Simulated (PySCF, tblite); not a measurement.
**C2Cl4GeO: geometry, infrared bands and NMR shifts**

What infrared bands and NMR shifts should C2Cl4GeO (`O=C=[C](Cl)[Ge]([Cl])([Cl])[Cl]`) show?

Programs: tblite 0.8.0 and PySCF 2.14.0, with density-fitted response routines of our own. Each step states its level of theory. These are calculated values for one molecule in the gas phase, unless marked as measured. Atoms count from 0, in the outputs and in this text.

## Step 1: Starting geometry

8 atoms, charge 0, multiplicity 1; geometry from: force field or distance geometry start.

Bonds of the start (Å): O0–C1 1.25, C1–C2 1.28, C2–Cl3 1.75, C2–Ge4 1.93, Ge4–Cl5 2.17, Ge4–Cl6 2.16, Ge4–Cl7 2.16.

## Step 2: Optimising the geometry with GFN2-xTB

What the job is given:

```
{"job": {"kind": "relax", "xc": "GFN2-xTB", "basis": "xTB"}, "charge": 0, "multiplicity": 1}
O      2.723900    -0.074200     1.081500
C      1.731400    -0.210200     0.329500
C      0.714500    -0.368800    -0.439100
Cl     0.894300    -1.143700    -2.003400
Ge    -1.022200     0.269700     0.108700
Cl    -1.730600     1.734100    -1.333100
Cl    -0.902400     1.189300     2.058100
Cl    -2.399900    -1.386700     0.173300
```

Command:

```bash
$ OMP_NUM_THREADS=1 python probes_run.py task.json out
```

The driver reads the jobs from task.json and runs them one after another.

Output:

```text
step      E/eV     max force
  0    -777.24695    7.533
  1    -776.64379   20.616
  2    -777.63195    3.026
  3    -777.68707    1.173
  4    -777.70112    0.427
  5    -777.70405    0.327
  6    -777.70773    0.117
  7    -777.70819    0.102
  8    -777.70991    0.140
  9    -777.71069    0.149
 10    -777.71177    0.092
 11    -777.71226    0.069
 12    -777.71254    0.037
 13    -777.71271    0.039
 14    -777.71286    0.040
 15    -777.71298    0.038
 16    -777.71309    0.037
 17    -777.71319    0.031
 18    -777.71328    0.036
 19    -777.71336    0.030
 20    -777.71345    0.033
 21    -777.71352    0.029
 22    -777.71355    0.013
 23    -777.71356    0.013
 24    -777.71358    0.013
 25    -777.71359    0.021
 26    -777.71362    0.022
 27    -777.71364    0.014
 28    -777.71365    0.008
```

The steps of the relaxation: (the energy doesn't fall at every step)

```
step  energy from step 0 (eV)  largest force (eV/Å)
   0                   0.0000                7.5332
   1                   0.6032               20.6158
   2                  -0.3850                3.0261
   3                  -0.4401                1.1732
   4                  -0.4542                0.4269
   5                  -0.4571                0.3267
   6                  -0.4608                0.1174
   7                  -0.4612                0.1022
   8                  -0.4630                0.1398
   9                  -0.4637                0.1486
  10                  -0.4648                0.0916
  11                  -0.4653                0.0687
  12                  -0.4656                0.0371
  13                  -0.4658                0.0389
  14                  -0.4659                0.0399
  15                  -0.4660                0.0379
  16                  -0.4661                0.0370
  17                  -0.4662                0.0311
  18                  -0.4663                0.0357
  19                  -0.4664                0.0297
  20                  -0.4665                0.0331
  21                  -0.4666                0.0287
  22                  -0.4666                0.0126
  23                  -0.4666                0.0130
  24                  -0.4666                0.0132
  25                  -0.4666                0.0212
  26                  -0.4667                0.0220
  27                  -0.4667                0.0140
  28                  -0.4667                0.0079
```

Distances of close pairs at the start and the end, largest changes first:

```
   bond  before (Å)  after (Å)  change (Å)
  O0–C1       1.253      1.159      -0.093
 C2–Ge4       1.930      2.004      +0.075
Ge4–Cl5       2.174      2.117      -0.057
Ge4–Cl7       2.155      2.117      -0.039
Ge4–Cl6       2.159      2.121      -0.038
 C2–Cl3       1.755      1.736      -0.019
  C1–C2       1.285      1.293      +0.009
```

The end geometry stands in the next job.

## Step 3: Infrared spectrum with GFN2-xTB

What the job is given:

```
{"job": {"kind": "ir", "xc": "GFN2-xTB", "basis": "xTB"}, "charge": 0, "multiplicity": 1}
O      2.667961    -0.058702     1.083381
C      1.803364    -0.231709     0.330750
C      0.767593    -0.369200    -0.431612
Cl     0.811058    -1.123585    -1.994459
Ge    -1.045470     0.285725     0.117674
Cl    -1.709848     1.691266    -1.319427
Cl    -0.916229     1.181260     2.035948
Cl    -2.369374    -1.365642     0.153180
```

Output:

```text
mode    cm-1     km/mol
  1      12.6      0.04
  2      59.5      0.99
  3      66.1      0.32
  4      94.8      0.60
  5     112.1      1.72
  6     118.0      4.29
  7     138.1      9.81
  8     170.0     13.15
  9     207.3     22.08
 10     314.8      3.10
 11     361.6     43.96
 12     361.7     40.77
 13     373.1     60.20
 14     395.1     21.33
 15     525.3      5.03
 16     773.6     62.98
 17    1332.7      2.38
 18    2252.8   1260.67
```

The strongest bands and the atoms that carry them (share of the mass-weighted mode):

```
cm⁻¹  km/mol                                atoms
 170    13.2         Ge4 29 %, Cl3 25 %, Cl6 13 %
 207    22.1                              C2 84 %
 362    44.0         Ge4 40 %, Cl6 34 %, Cl5 24 %
 362    40.8         Ge4 40 %, Cl7 36 %, Cl5 12 %
 373    60.2  Ge4 33 %, C1 17 %, O0 13 %, C2 13 %
 395    21.3                     C1 75 %, O0 20 %
 774    63.0           C2 74 %, C1 12 %, Cl3 12 %
2253  1260.7                     C1 70 %, O0 21 %
```

## Step 4: NMR shieldings: PBE0/pcSseg-1

The job, as its differences from that of step 3:

```diff
@@ -1,2 +1,2 @@
-{"job": {"kind": "ir", "xc": "GFN2-xTB", "basis": "xTB"}, "charge": 0, "multiplicity": 1}
+{"job": {"kind": "nmr", "xc": "PBE0", "basis": "pcSseg-1"}, "charge": 0, "multiplicity": 1}
 O      2.667961    -0.058702     1.083381
```

With the program's defaults for keys left out, this is: GIAO PBE0/pcSseg-1 NMR shielding, non-relativistic, gas phase.

Output:

```text
coarse grid: 48224 points
cycle   1  E = -4067.7916084589  dE =  6.694e-01  |g| = 1.212e+00  |ddm| = 3.391e+00
cycle   2  E = -4067.1550485129  dE =  6.366e-01  |g| = 2.171e+00  |ddm| = 2.529e+00
cycle   3  E = -4067.9386109121  dE = -7.836e-01  |g| = 5.102e-01  |ddm| = 1.964e+00
cycle   4  E = -4067.9863028664  dE = -4.769e-02  |g| = 1.104e-01  |ddm| = 4.125e-01
cycle   5  E = -4067.9883287388  dE = -2.026e-03  |g| = 2.354e-02  |ddm| = 9.971e-02
cycle   6  E = -4067.9884709743  dE = -1.422e-04  |g| = 5.796e-03  |ddm| = 2.937e-02
cycle   7  E = -4067.9884789683  dE = -7.994e-06  |g| = 1.133e-03  |ddm| = 5.571e-03
final grid: 93648 points
cycle   8  E = -4067.9884384827  dE =  1.233e-07  |g| = 1.515e-03  |ddm| = 2.366e-03
cycle   9  E = -4067.9884377812  dE =  7.015e-07  |g| = 2.460e-03  |ddm| = 2.802e-03
cycle  10  E = -4067.9884389291  dE = -1.148e-06  |g| = 2.861e-04  |ddm| = 1.686e-03
cycle  11  E = -4067.9884389451  dE = -1.592e-08  |g| = 9.321e-05  |ddm| = 2.812e-04
cycle  12  E = -4067.9884389469  dE = -1.875e-09  |g| = 1.233e-05  |ddm| = 8.819e-05
cycle  13  E = -4067.9884389470  dE = -2.910e-11  |g| = 4.512e-06  |ddm| = 1.490e-05
converged SCF energy = -4067.9884389470

GIAO shielding tensors (ppm)
atom      isotropic    diamagn.    paramagn.     s11        s22        s33       span
  0 O      -88.495     400.344    -488.839   -236.170   -163.986    134.672    370.842
  1 C      -11.858     259.623    -271.481    -91.993    -52.398    108.817    200.810
  2 C      127.462     260.564    -133.102     99.462    138.283    144.640     45.178
  3 Cl     909.753    1144.345    -234.593    778.688    911.826   1038.744    260.055
  4 Ge    1197.137    2752.618   -1555.481   1112.843   1167.413   1311.155    198.311
  5 Cl     773.398    1146.566    -373.168    613.925    715.752    990.518    376.593
  6 Cl     797.136    1147.529    -350.393    649.433    753.495    988.481    339.048
  7 Cl     773.040    1146.574    -373.534    613.946    714.912    990.262    376.316
```

It took 36 s on 1 thread of Arm Neoverse V2, shared host; peak memory 0.87 GiB.

The references, computed at this level on geometries of the same kind, shield at (ppm): 13C TMS 186.9, 17O H2O 336.1, 73Ge GeMe4 1331, 35Cl HCl 950. Their shielding less the atom's gives the shift. The references are single molecules in the gas phase, so shifts against H2O, NH3, PH3, H3PO4 or CFCl3 are not on the usual liquid scales and can be off by tens of ppm. Atoms listed in one row are averaged.

```
        atoms                  environment  σ (ppm)  δ (ppm)
           C1   central carbon of a ketene    -11.9    198.8
           C2  terminal carbon of a ketene    127.5     59.5
           O0              carbonyl oxygen    -88.5    424.6
Cl5, Cl6, Cl7        chlorine bonded to Ge      781      169
          Cl3         chlorine bonded to C      910       40
          Ge4  germanium bonded to C, 3 Cl     1197      134
```

The run also stored atomic charges by several schemes (e):

```
        atoms  Mulliken    IAO  Hirshfeld  ESP fit
           O0     -0.23  -0.24      -0.11    -0.28
           C1      0.52   0.45       0.19     0.62
           C2     -0.67  -0.49      -0.16    -0.45
          Cl3     -0.01   0.03      -0.01     0.05
          Ge4      1.12   1.00       0.41     0.15
Cl5, Cl6, Cl7     -0.25  -0.25      -0.11    -0.03
```

Mayer bond orders: O0–C1 2.18, C1–C2 1.65, C2–Cl3 1.06, C2–Ge4 0.74, Ge4–Cl5 1.05, Ge4–Cl6 1.04, Ge4–Cl7 1.05.

## Step 5: Summary of results

```
                                                                quantity                   value
                               strongest single infrared mode (GFN2-xTB)  2253 cm⁻¹, 1261 km/mol
                                            zero-point energy (GFN2-xTB)           11.0 kcal/mol
                                  13C shifts against TMS (PBE0/pcSseg-1)         198.8, 59.5 ppm
                                  17O shifts against H2O (PBE0/pcSseg-1)               424.6 ppm
35Cl shifts against HCl (PBE0/pcSseg-1, means over atoms taken as alike)             169, 40 ppm
                               73Ge shifts against GeMe4 (PBE0/pcSseg-1)                 134 ppm
```

In words: Relaxing lowered the energy by 0.467 eV in 28 steps; the close pair that moved most is O0–C1, from 1.253 to 1.159 Å. No mode is imaginary among the 18: a minimum at this level. The strongest single mode, at 2253 cm⁻¹, moves mainly C1. GFN2-xTB is a fitted tight-binding method: band positions and strengths are rough. Its intensities can rank the bands wrongly. Spin-orbit coupling is left out, which matters for shieldings and couplings at and beside the heavy atoms.
